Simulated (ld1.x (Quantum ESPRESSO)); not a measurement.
# Vanadium: generating and testing a TM potential

Aim: build the potential from the settings below, then test how well it stands in for the atom: other configurations, scattering, ghost states and the plane-wave cutoff that it needs.

Program: ld1.x (Quantum ESPRESSO) 7.5. Reference atom: PBE, scalar-relativistic, spherical and spin-unpolarised. All values are calculated.

### Step 1. Settings

The settings as typed:

- element: vanadium (V, Z = 23)
- type: norm-conserving Troullier–Martins (Kleinman–Bylander form)
- frozen core: [Ar]
- valence charge: 5
- reference configuration: 3d3 4s2 4p0
- partial waves: 4s (bound): rc 1.90 bohr; 4p (bound, empty): rc 3.80 bohr; 3d (bound): rc 1.15 bohr
- local potential: all-electron potential smoothed inside 2.65 bohr (lloc = -1)
- core correction: Bessel-smoothed model core inside 1.15 bohr

### Step 2. Generation

The input, V.in:

```
 &input
   title='V', zed=23., rel=1, dft='PBE', iswitch=3,
   config='[Ar] 3d3 4s2 4p0',
   nld=3, rlderiv=4.10, eminld=-2.0, emaxld=5.0, deld=0.02
 /
 &inputp
   pseudotype=2, tm=.true., lloc=-1, rcloc=2.65,
   nlcc=.true., new_core_ps=.true., rcore=1.15,
   file_pseudopw='V.UPF', file_wfcaegen='ae.wfc', file_wfcncgen='nc.wfc', file_beta='beta', file_chi='chi'
 /
3
4S  1  0   2.00   0.00  1.90  1.90  0.0
4P  2  1   0.00   0.00  3.80  3.80  0.0
3D  3  2   3.00   0.00  1.15  1.15  0.0
 &test
   configts(1)='3d3 4s2 4p0'
 /
```

Launch:

```
$ ld1.x < V.in > V.out
```

The output, V.out (without the banner and most projector matrices):

```text
     Program LD1 v.7.5
     --------------------------- All-electron run ----------------------------

     V
     scalar relativistic calculation

     atomic number is 23.00
     dft =PBE   lsd =0 sic =0 latt =0  beta=0.20 tr2=1.0E-14
     Exchange-correlation= PBE
                           (   1   4   3   4   0   0   0)
     mesh =1181 r(mesh) = 100.93793 a.u. xmin = -7.00 dx = 0.01250
     1 Ry =  13.60569312 eV, c = 137.03599908

     n l     nl                  e(Ry)          e(Ha)          e(eV)
     1 0     1S 1( 2.00)      -394.2962      -197.1481     -5364.6728
     2 0     2S 1( 2.00)       -44.2933       -22.1466      -602.6404
     2 1     2P 1( 6.00)       -36.9815       -18.4907      -503.1587
     3 0     3S 1( 2.00)        -5.1622        -2.5811       -70.2352
     3 1     3P 1( 6.00)        -3.2370        -1.6185       -44.0412
     3 2     3D 1( 3.00)        -0.3796        -0.1898        -5.1645
     4 0     4S 1( 2.00)        -0.3456        -0.1728        -4.7020
     4 1     4P 1( 0.00)        -0.1061        -0.0531        -1.4439

     final scf error:  5.3E-15 reached in  29 iterations

     Etot =   -1898.012815 Ry,    -949.006408 Ha,  -25823.779905 eV

     Ekin =    1915.596250 Ry,     957.798125 Ha,   26063.014723 eV
     Encl =   -4517.437358 Ry,   -2258.718679 Ha,  -61462.866400 eV
     Eh   =     794.052679 Ry,     397.026339 Ha,   10803.637071 eV
     Exc  =     -90.224385 Ry,     -45.112193 Ha,   -1227.565299 eV

     normalization and overlap integrals

     s(1S/1S) =  1.000000  <r> =   0.0664  <r2> =    0.0059  r(max) =   0.0435
     s(2S/2S) =  1.000000  <r> =   0.3082  <r2> =    0.1123  r(max) =   0.2565
     s(2P/2P) =  1.000000  <r> =   0.2741  <r2> =    0.0926  r(max) =   0.2074
     s(3S/3S) =  1.000000  <r> =   0.9484  <r2> =    1.0380  r(max) =   0.8204
     s(3P/3P) =  1.000000  <r> =   1.0166  <r2> =    1.2187  r(max) =   0.8411
     s(3D/3D) =  1.000000  <r> =   1.4490  <r2> =    2.8547  r(max) =   0.8954
     s(4S/4S) =  1.000000  <r> =   3.3503  <r2> =   12.9900  r(max) =   2.7580
     s(4P/4P) =  1.000000  <r> =   4.7239  <r2> =   26.4989  r(max) =   3.6310

     ------------------------ End of All-electron run ------------------------

     --------------------- Generating NC pseudopotential ---------------------

      Generating local potential from pseudized AE potential:
      Matching radius rcloc =   2.6500

      Local pseudo, rcloc= 2.623 Estimated cut-off energy=     3.47 Ry

      Computing core charge for nlcc:

       r > 1.16 : true rho core
      Core charge pseudized with two Bessel functions
      Integrated core pseudo-charge :  10.45

      Wfc   4S  rcut= 1.896  Using Troullier-Martins method

      Wfc   4P  rcut= 3.817  Using Troullier-Martins method

      Wfc   3D  rcut= 1.150  Using Troullier-Martins method

     ------------------- End of pseudopotential generation -------------------

     [... the all-electron block is printed once more ...]


     Computing logarithmic derivative in   4.08890
     Computing logarithmic derivative in   4.08890
     Computing the partial wave expansion
     R is outside the sphere for l=    0 j= 0.00
     R is outside the sphere for l=    1 j= 0.00
     R is outside the sphere for l=    2 j= 0.00

     ---------------------- Testing the pseudopotential ----------------------

     V
     scalar relativistic calculation

     atomic number is 23.00   valence charge is  5.00
     dft =PBE   lsd =0 sic =0 latt =0  beta=0.20 tr2=1.0E-14
     mesh =1181 r(mesh) = 100.93793 xmin = -7.00 dx = 0.01250

     n l     nl             e AE (Ry)        e PS (Ry)    De AE-PS (Ry)
     3 2     3D   1( 3.00)       -0.37958       -0.37957       -0.00001
     1 0     4S   1( 2.00)       -0.34559       -0.34559       -0.00000
     2 1     4P   1( 0.00)       -0.10613       -0.10613        0.00000

     eps = 1.6E-15  iter =  5

     Etot =   -1898.012815 Ry,    -949.006408 Ha,  -25823.779905 eV
     Etotps =   -30.136885 Ry,     -15.068443 Ha,    -410.033216 eV

     Ekin =      25.498056 Ry,      12.749028 Ha,     346.918718 eV
     Encl =     -24.680982 Ry,     -12.340491 Ha,    -335.801863 eV
     Ehrt =      10.954329 Ry,       5.477165 Ha,     149.041241 eV
     Ecxc =     -23.287708 Ry,     -11.643854 Ha,    -316.845408 eV
     (Ecc =     -17.738576 Ry,      -8.869288 Ha,    -241.345621 eV)
     Epseu=     -18.620580 Ry,      -9.310290 Ha,    -253.345904 eV

     ---------------------- End of pseudopotential test ----------------------
```

Run time: 4.6 s. Hardware: 1 thread of Intel Xeon Platinum 8259CL at 2.50GHz, shared host. (Generation and the later configuration tests together.)

Partial waves on a coarse radial grid (AE all-electron, PS pseudo):

```csv
r (bohr),4p AE,4p PS
0.190,0.1010,0.0030
0.380,-0.0337,0.0122
0.570,-0.1527,0.0272
0.760,-0.1813,0.0479
0.950,-0.1428,0.0741
1.140,-0.0704,0.1052
1.330,0.0133,0.1407
1.520,0.0962,0.1798
1.710,0.1725,0.2214
1.900,0.2399,0.2643
2.090,0.2979,0.3069
2.280,0.3467,0.3476
2.470,0.3870,0.3846
2.660,0.4194,0.4165
2.850,0.4445,0.4424
3.040,0.4630,0.4619
3.230,0.4756,0.4752
3.420,0.4829,0.4828
3.610,0.4857,0.4857
3.800,0.4847,0.4847
3.990,0.4804,0.4804
4.180,0.4734,0.4734
4.370,0.4643,0.4643
4.560,0.4535,0.4535
4.750,0.4415,0.4415
4.940,0.4284,0.4284
```

### Step 3. Configuration tests

The input, V.test.in:

```
 &input
   title='V', zed=23., rel=1, dft='PBE', iswitch=2,
   config='[Ar] 3d3 4s2 4p0'
 /
 &test
   file_pseudo='V.UPF', nconf=8,
   configts(1)='3d3 4s2 4p0',
   configts(2)='3d3 4s1 4p0',
   configts(3)='3d3 4s0 4p0',
   configts(4)='3d2 4s0 4p0',
   configts(5)='3d1 4s0 4p0',
   configts(6)='3d3 4s1.5 4p0',
   configts(7)='3d2 4s2 4p1',
   configts(8)='3d3 4s1 4p1'
 /
```

Launch:

```
$ ld1.x < V.test.in > V.test.out
```

V.test.out, the pseudopotential blocks, each with the warnings that came before it:

```text
     ---------------------- Testing the pseudopotential ----------------------

     V
     scalar relativistic calculation

     atomic number is 23.00   valence charge is  5.00
     dft =PBE   lsd =0 sic =0 latt =0  beta=0.20 tr2=1.0E-14
     mesh =1181 r(mesh) = 100.93793 xmin = -7.00 dx = 0.01250

     n l     nl             e AE (Ry)        e PS (Ry)    De AE-PS (Ry)
     3 2     3D   1( 3.00)       -0.37958       -0.37957       -0.00001
     1 0     4S   1( 2.00)       -0.34559       -0.34559       -0.00000
     2 1     4P   1( 0.00)       -0.10613       -0.10613        0.00000

     eps = 2.1E-15  iter =  5

     Etot =   -1898.012815 Ry,    -949.006408 Ha,  -25823.779905 eV
     Etotps =   -30.136886 Ry,     -15.068443 Ha,    -410.033217 eV

     Ekin =      25.498056 Ry,      12.749028 Ha,     346.918722 eV
     Encl =     -24.680982 Ry,     -12.340491 Ha,    -335.801865 eV
     Ehrt =      10.954329 Ry,       5.477165 Ha,     149.041243 eV
     Ecxc =     -23.287708 Ry,     -11.643854 Ha,    -316.845409 eV
     (Ecc =     -17.738576 Ry,      -8.869288 Ha,    -241.345621 eV)
     Epseu=     -18.620581 Ry,      -9.310290 Ha,    -253.345908 eV

     ---------------------- End of pseudopotential test ----------------------

     ---------------------- Testing the pseudopotential ----------------------

     V
     scalar relativistic calculation

     atomic number is 23.00   valence charge is  5.00
     dft =PBE   lsd =0 sic =0 latt =0  beta=0.20 tr2=1.0E-14
     mesh =1181 r(mesh) = 100.93793 xmin = -7.00 dx = 0.01250

     n l     nl             e AE (Ry)        e PS (Ry)    De AE-PS (Ry)
     3 2     3D   1( 3.00)       -0.92848       -0.92403       -0.00445
     1 0     4S   1( 1.00)       -0.80115       -0.80153        0.00038
     2 1     4P   1( 0.00)       -0.50232       -0.50338        0.00106

     eps = 5.3E-15  iter = 12

     Etot =   -1897.444328 Ry,    -948.722164 Ha,  -25816.045246 eV
     Etotps =   -29.568243 Ry,     -14.784122 Ha,    -402.296441 eV
     dEtot_ae =       0.568487 Ry
     dEtot_ps =       0.568643 Ry,   Delta E=      -0.000156 Ry

     Ekin =      26.040008 Ry,      13.020004 Ha,     354.292361 eV
     Encl =     -21.841781 Ry,     -10.920890 Ha,    -297.172565 eV
     Ehrt =       8.533039 Ry,       4.266520 Ha,     116.097917 eV
     Ecxc =     -22.983945 Ry,     -11.491973 Ha,    -312.712505 eV
     (Ecc =     -17.738576 Ry,      -8.869288 Ha,    -241.345621 eV)
     Epseu=     -19.315565 Ry,      -9.657782 Ha,    -262.801649 eV

     ---------------------- End of pseudopotential test ----------------------

     ---------------------- Testing the pseudopotential ----------------------

     V
     scalar relativistic calculation

     atomic number is 23.00   valence charge is  5.00
     dft =PBE   lsd =0 sic =0 latt =0  beta=0.20 tr2=1.0E-14
     mesh =1181 r(mesh) = 100.93793 xmin = -7.00 dx = 0.01250

     n l     nl             e AE (Ry)        e PS (Ry)    De AE-PS (Ry)
     3 2     3D   1( 3.00)       -1.56677       -1.56555       -0.00123
     1 0     4S   1( 0.00)       -1.30829       -1.31300        0.00471
     2 1     4P   1( 0.00)       -0.95286       -0.95940        0.00655  !

     eps = 1.9E-15  iter =  7

     Etot =   -1896.393594 Ry,    -948.196797 Ha,  -25801.749287 eV
     Etotps =   -28.515605 Ry,     -14.257802 Ha,    -387.974564 eV
     dEtot_ae =       1.619221 Ry
     dEtot_ps =       1.621281 Ry,   Delta E=      -0.002060 Ry

     Ekin =      26.708912 Ry,      13.354456 Ha,     363.393262 eV
     Encl =     -18.484371 Ry,      -9.242185 Ha,    -251.492675 eV
     Ehrt =       6.270405 Ry,       3.135202 Ha,      85.313203 eV
     Ecxc =     -22.650820 Ry,     -11.325410 Ha,    -308.180110 eV
     (Ecc =     -17.738576 Ry,      -8.869288 Ha,    -241.345621 eV)
     Epseu=     -20.359730 Ry,     -10.179865 Ha,    -277.008244 eV

     ---------------------- End of pseudopotential test ----------------------

     Warning: n=3, l=2 expected 0 nodes, found 1
     ---------------------- Testing the pseudopotential ----------------------

     V
     scalar relativistic calculation

     atomic number is 23.00   valence charge is  5.00
     dft =PBE   lsd =0 sic =0 latt =0  beta=0.20 tr2=1.0E-14
     mesh =1181 r(mesh) = 100.93793 xmin = -7.00 dx = 0.01250

     n l     nl             e AE (Ry)        e PS (Ry)    De AE-PS (Ry)
     3 2     3D   1( 2.00)       -2.71620       -2.80435        0.08816  !
     1 0     4S   1( 0.00)       -2.04038       -2.11713        0.07675  !
     2 1     4P   1( 0.00)       -1.60409       -1.63363        0.02954  !

     eps = 6.0E-15  iter =  7

     Etot =   -1894.269646 Ry,    -947.134823 Ha,  -25772.851499 eV
     Etotps =   -26.353413 Ry,     -13.176707 Ha,    -358.556453 eV
     dEtot_ae =       3.743169 Ry
     dEtot_ps =       3.783472 Ry,   Delta E=      -0.040304 Ry

     Ekin =      20.423481 Ry,      10.211741 Ha,     277.875621 eV
     Encl =     -12.813016 Ry,      -6.406508 Ha,    -174.329967 eV
     Ehrt =       3.101644 Ry,       1.550822 Ha,      42.200012 eV
     Ecxc =     -21.305365 Ry,     -10.652682 Ha,    -289.874254 eV
     (Ecc =     -17.738576 Ry,      -8.869288 Ha,    -241.345621 eV)
     Epseu=     -15.760157 Ry,      -7.880079 Ha,    -214.427864 eV

     ---------------------- End of pseudopotential test ----------------------

     Warning: n=1, l=0 expected 0 nodes, found 1
     Warning: n=2, l=1 expected 0 nodes, found 1
     ---------------------- Testing the pseudopotential ----------------------

     V
     scalar relativistic calculation

     atomic number is 23.00   valence charge is  5.00
     dft =PBE   lsd =0 sic =0 latt =0  beta=0.20 tr2=1.0E-14
     mesh =1181 r(mesh) = 100.93793 xmin = -7.00 dx = 0.01250

     n l     nl             e AE (Ry)        e PS (Ry)    De AE-PS (Ry)
     3 2     3D   1( 1.00)       -4.05592       -4.27868        0.22276  !
     1 0     4S   1( 0.00)       -2.86898       -3.36194        0.49296  !
     2 1     4P   1( 0.00)       -2.35984       -2.48818        0.12834  !

     eps = 6.1E-15  iter =  5

     Etot =   -1890.898022 Ry,    -945.449011 Ha,  -25726.978210 eV
     Etotps =   -22.828561 Ry,     -11.414281 Ha,    -310.598398 eV
     dEtot_ae =       7.114793 Ry
     dEtot_ps =       7.308324 Ry,   Delta E=      -0.193531 Ry

     Ekin =      11.364672 Ry,       5.682336 Ha,     154.624242 eV
     Encl =      -6.565374 Ry,      -3.282687 Ha,     -89.326465 eV
     Ehrt =       0.838031 Ry,       0.419015 Ha,      11.401990 eV
     Ecxc =     -19.626906 Ry,      -9.813453 Ha,    -267.037665 eV
     (Ecc =     -17.738576 Ry,      -8.869288 Ha,    -241.345621 eV)
     Epseu=      -8.838984 Ry,      -4.419492 Ha,    -120.260500 eV

     ---------------------- End of pseudopotential test ----------------------

     BEWARE! Errors in PS-KS equations
     ---------------------- Testing the pseudopotential ----------------------

     V
     scalar relativistic calculation

     atomic number is 23.00   valence charge is  5.00
     dft =PBE   lsd =0 sic =0 latt =0  beta=0.20 tr2=1.0E-14
     mesh =1181 r(mesh) = 100.93793 xmin = -7.00 dx = 0.01250

     n l     nl             e AE (Ry)        e PS (Ry)    De AE-PS (Ry)
     3 2     3D   1( 3.00)       -0.64172       -0.63936       -0.00236
     1 0     4S   1( 1.50)       -0.56614       -0.56621        0.00007
     2 1     4P   1( 0.00)       -0.29548       -0.29579        0.00031

     eps = 6.9E-15  iter = 10

     Etot =   -1897.785591 Ry,    -948.892795 Ha,  -25820.688362 eV
     Etotps =   -29.909626 Ry,     -14.954813 Ha,    -406.941192 eV
     dEtot_ae =       0.227224 Ry
     dEtot_ps =       0.227260 Ry,   Delta E=      -0.000035 Ry

     Ekin =      25.752495 Ry,      12.876247 Ha,     350.380543 eV
     Encl =     -23.329236 Ry,     -11.664618 Ha,    -317.410433 eV
     Ehrt =       9.735161 Ry,       4.867580 Ha,     132.453608 eV
     Ecxc =     -23.139850 Ry,     -11.569925 Ha,    -314.833700 eV
     (Ecc =     -17.738576 Ry,      -8.869288 Ha,    -241.345621 eV)
     Epseu=     -18.928195 Ry,      -9.464097 Ha,    -257.531211 eV

     ---------------------- End of pseudopotential test ----------------------

     ---------------------- Testing the pseudopotential ----------------------

     V
     scalar relativistic calculation

     atomic number is 23.00   valence charge is  5.00
     dft =PBE   lsd =0 sic =0 latt =0  beta=0.20 tr2=1.0E-14
     mesh =1181 r(mesh) = 100.93793 xmin = -7.00 dx = 0.01250

     n l     nl             e AE (Ry)        e PS (Ry)    De AE-PS (Ry)
     3 2     3D   1( 2.00)       -0.78057       -0.80531        0.02474  !
     1 0     4S   1( 2.00)       -0.48216       -0.48128       -0.00088
     2 1     4P   1( 1.00)       -0.19073       -0.18372       -0.00700  !

     eps = 4.7E-15  iter = 14

     Etot =   -1897.588153 Ry,    -948.794076 Ha,  -25818.002079 eV
     Etotps =   -29.695576 Ry,     -14.847788 Ha,    -404.028888 eV
     dEtot_ae =       0.424662 Ry
     dEtot_ps =       0.441310 Ry,   Delta E=      -0.016648 Ry

     Ekin =      20.088426 Ry,      10.044213 Ha,     273.316961 eV
     Encl =     -22.868039 Ry,     -11.434020 Ha,    -311.135523 eV
     Ehrt =       9.581329 Ry,       4.790664 Ha,     130.360621 eV
     Ecxc =     -22.596118 Ry,     -11.298059 Ha,    -307.435845 eV
     (Ecc =     -17.738576 Ry,      -8.869288 Ha,    -241.345621 eV)
     Epseu=     -13.901174 Ry,      -6.950587 Ha,    -189.135101 eV

     ---------------------- End of pseudopotential test ----------------------

     ---------------------- Testing the pseudopotential ----------------------

     V
     scalar relativistic calculation

     atomic number is 23.00   valence charge is  5.00
     dft =PBE   lsd =0 sic =0 latt =0  beta=0.20 tr2=1.0E-14
     mesh =1181 r(mesh) = 100.93793 xmin = -7.00 dx = 0.01250

     n l     nl             e AE (Ry)        e PS (Ry)    De AE-PS (Ry)
     3 2     3D   1( 3.00)       -0.47760       -0.47846        0.00087
     1 0     4S   1( 1.00)       -0.40662       -0.40629       -0.00034
     2 1     4P   1( 1.00)       -0.15422       -0.15407       -0.00015

     eps = 6.9E-15  iter =  8

     Etot =   -1897.766799 Ry,    -948.883399 Ha,  -25820.432680 eV
     Etotps =   -29.890949 Ry,     -14.945474 Ha,    -406.687075 eV
     dEtot_ae =       0.246017 Ry
     dEtot_ps =       0.245937 Ry,   Delta E=       0.000080 Ry

     Ekin =      25.983918 Ry,      12.991959 Ha,     353.529211 eV
     Encl =     -24.130678 Ry,     -12.065339 Ha,    -328.314596 eV
     Ehrt =      10.515496 Ry,       5.257748 Ha,     143.070609 eV
     Ecxc =     -23.207810 Ry,     -11.603905 Ha,    -315.758342 eV
     (Ecc =     -17.738576 Ry,      -8.869288 Ha,    -241.345621 eV)
     Epseu=     -19.051875 Ry,      -9.525937 Ha,    -259.213958 eV

     ---------------------- End of pseudopotential test ----------------------
```

1 test gave no usable energy difference (3d3 4s1.5 4p0).

The tests as a table, with energies relative to 3d3 4s2 4p0. A star marks tests that logged a warning. The frozen-core shift comes from a second all-electron run, not shown, with the core orbitals held at their reference shape; it is that run's ΔE less the relaxed one.

| valence configuration | charge | ΔE all-electron (eV) | error AE − PS (meV) | frozen-core shift (meV) |
| --- | --- | --- | --- | --- |
| 3d3 4s1 4p0 | +1 | 7.735 | -2.1 | +2.1 |
| 3d3 4s0 4p0 | +2 | 22.031 | -28 | +11 |
| 3d2 4s0 4p0 * | +3 | 50.928 | -548 | n/a |
| 3d1 4s0 4p0 * | +4 | 96.802 | -2633 | +2661 |
| 3d2 4s2 4p1 | 0 | 5.778 | -227 | +250 |
| 3d3 4s1 4p1 | 0 | 3.347 | +1.1 | +0.8 |

### Step 4. Does it scatter like the atom?

Taken from the files of the generation run. The phase is arctan(r·u′/u) with u = r·R, unwrapped, with energies in Ry. A pole is an energy at which the radial function vanishes at the test radius. The pseudo phase is shifted by a multiple of π to meet the all-electron one at the reference energy. Levels narrower than the energy grid can be missing from the poles. The last column is the largest difference on the grid between −1 and +1 Ry.

```tsv
channel	radius (bohr)	reference (Ry)	poles AE	poles PS	window around the reference with phases within 0.05 rad (Ry)	largest difference near zero (rad)
s	4.09	-0.35	0.03, 2.96	0.02, 1.38, 3.83	below 0.6	0.489
p	4.09	-0.11	0.54, 3.55	0.52, 2.53	below 1.1	0.025
d	4.09	-0.38	-0.35, 1.49, 4.54	-0.35, 1.60	below 0.3	0.110
```

Phases (rad) along the scan:

```csv
E (Ry),s AE,s PS,d AE,d PS
-2.00,1.375,1.375,1.399,1.399
-1.52,1.332,1.332,1.374,1.374
-1.04,1.237,1.236,1.331,1.332
-0.56,0.627,0.624,1.206,1.207
-0.08,-1.496,-1.498,-1.932,-1.928
0.40,-1.724,-1.745,-2.696,-2.622
0.88,-1.972,-2.461,-4.409,-4.361
1.36,-3.467,-4.699,-4.676,-4.649
1.84,-4.455,-5.141,-4.798,-4.763
2.32,-4.620,-7.375,-4.958,-4.870
2.80,-4.694,-7.707,-5.942,-5.123
3.28,-4.747,-7.797,-7.569,-6.967
3.76,-4.801,-7.848,-7.751,-7.636
4.24,-4.885,-7.888,-7.823,-7.760
4.72,-5.135,-7.929,-7.871,-7.819
```

### Step 5. Plane-wave convergence, by spherical Bessel functions

A separate test, outside the generator: the pseudo-atom's Hamiltonian at the reference potential is diagonalised in spherical Bessel functions j_l(qr) that vanish at 20 bohr, with q² up to the cutoff.

All-electron valence levels (Ry): 4s -0.3456, 4p -0.1061, 3d -0.3796. The lowest levels of each channel (Ry) by cutoff; the last column sums, over occupied levels, occupation times the distance from the level at 400 Ry. A positive value at high cutoff is not a bound level.

```
cutoff (Ry)     s #1     p #1     d #1    f #1  Σ f·Δε (mRy)
          8  -0.3134  -0.1061   0.0453  0.1065        1339.0
         15  -0.3346  -0.1061   0.0447  0.1065        1294.8
         30  -0.3444  -0.1061   0.0422  0.1065        1267.8
         45  -0.3452  -0.1061   0.0263  0.1065        1218.3
         60  -0.3454  -0.1061  -0.1048  0.1065         824.7
         90  -0.3455  -0.1061  -0.3289  0.1065         152.1
        140  -0.3456  -0.1061  -0.3791  0.1065           1.5
        160  -0.3456  -0.1061  -0.3794  0.1065           0.4
        200  -0.3456  -0.1061  -0.3795  0.1065           0.3
        400  -0.3456  -0.1061  -0.3796  0.1065           0.0
```

The sum stays within 10 mRy from 140 Ry and within 1 mRy from 160 Ry. The sum leaves out empty levels, which can need more. Ghost test: no level below the all-electron spectrum of its channel (s, p, d, f tested).

### Step 6. Outcome

| quantity | value |
| --- | --- |
| cutoffs for 10 and 1 mRy, occupied levels | 140 Ry and 160 Ry |
| bound ghosts | none found |
| largest test error (AE − PS) | -2633 meV, for 3d1 4s0 4p0 (one of 3 tests with a warning) (1 test unsolved) |
| largest phase difference near zero energy, channels read | 0.489 rad |

By total energies transferability is poor: the largest error is 2633 meV on 96.8 eV, for 3d1 4s0 4p0. That test lies far up in energy; among those under 40 eV, nearer to bonding, the largest error is 227 meV. Freezing the core accounts for most of it. The potential is very hard: the looser tolerance needs 140 Ry. The slowest occupied level is 3d: taken alone it needs 140 Ry to come within 1 mRy, against 35 Ry for 4s. No bound ghost shows below the valence levels. Of the channels read, s scatters worst near zero energy, by up to 0.49 rad. The pseudo curves have a pole with no partner nearby in the atom's: s at 1.38 Ry. At positive energy that is a spurious or a displaced resonance. All of this concerns the isolated atom, not yet a solid.
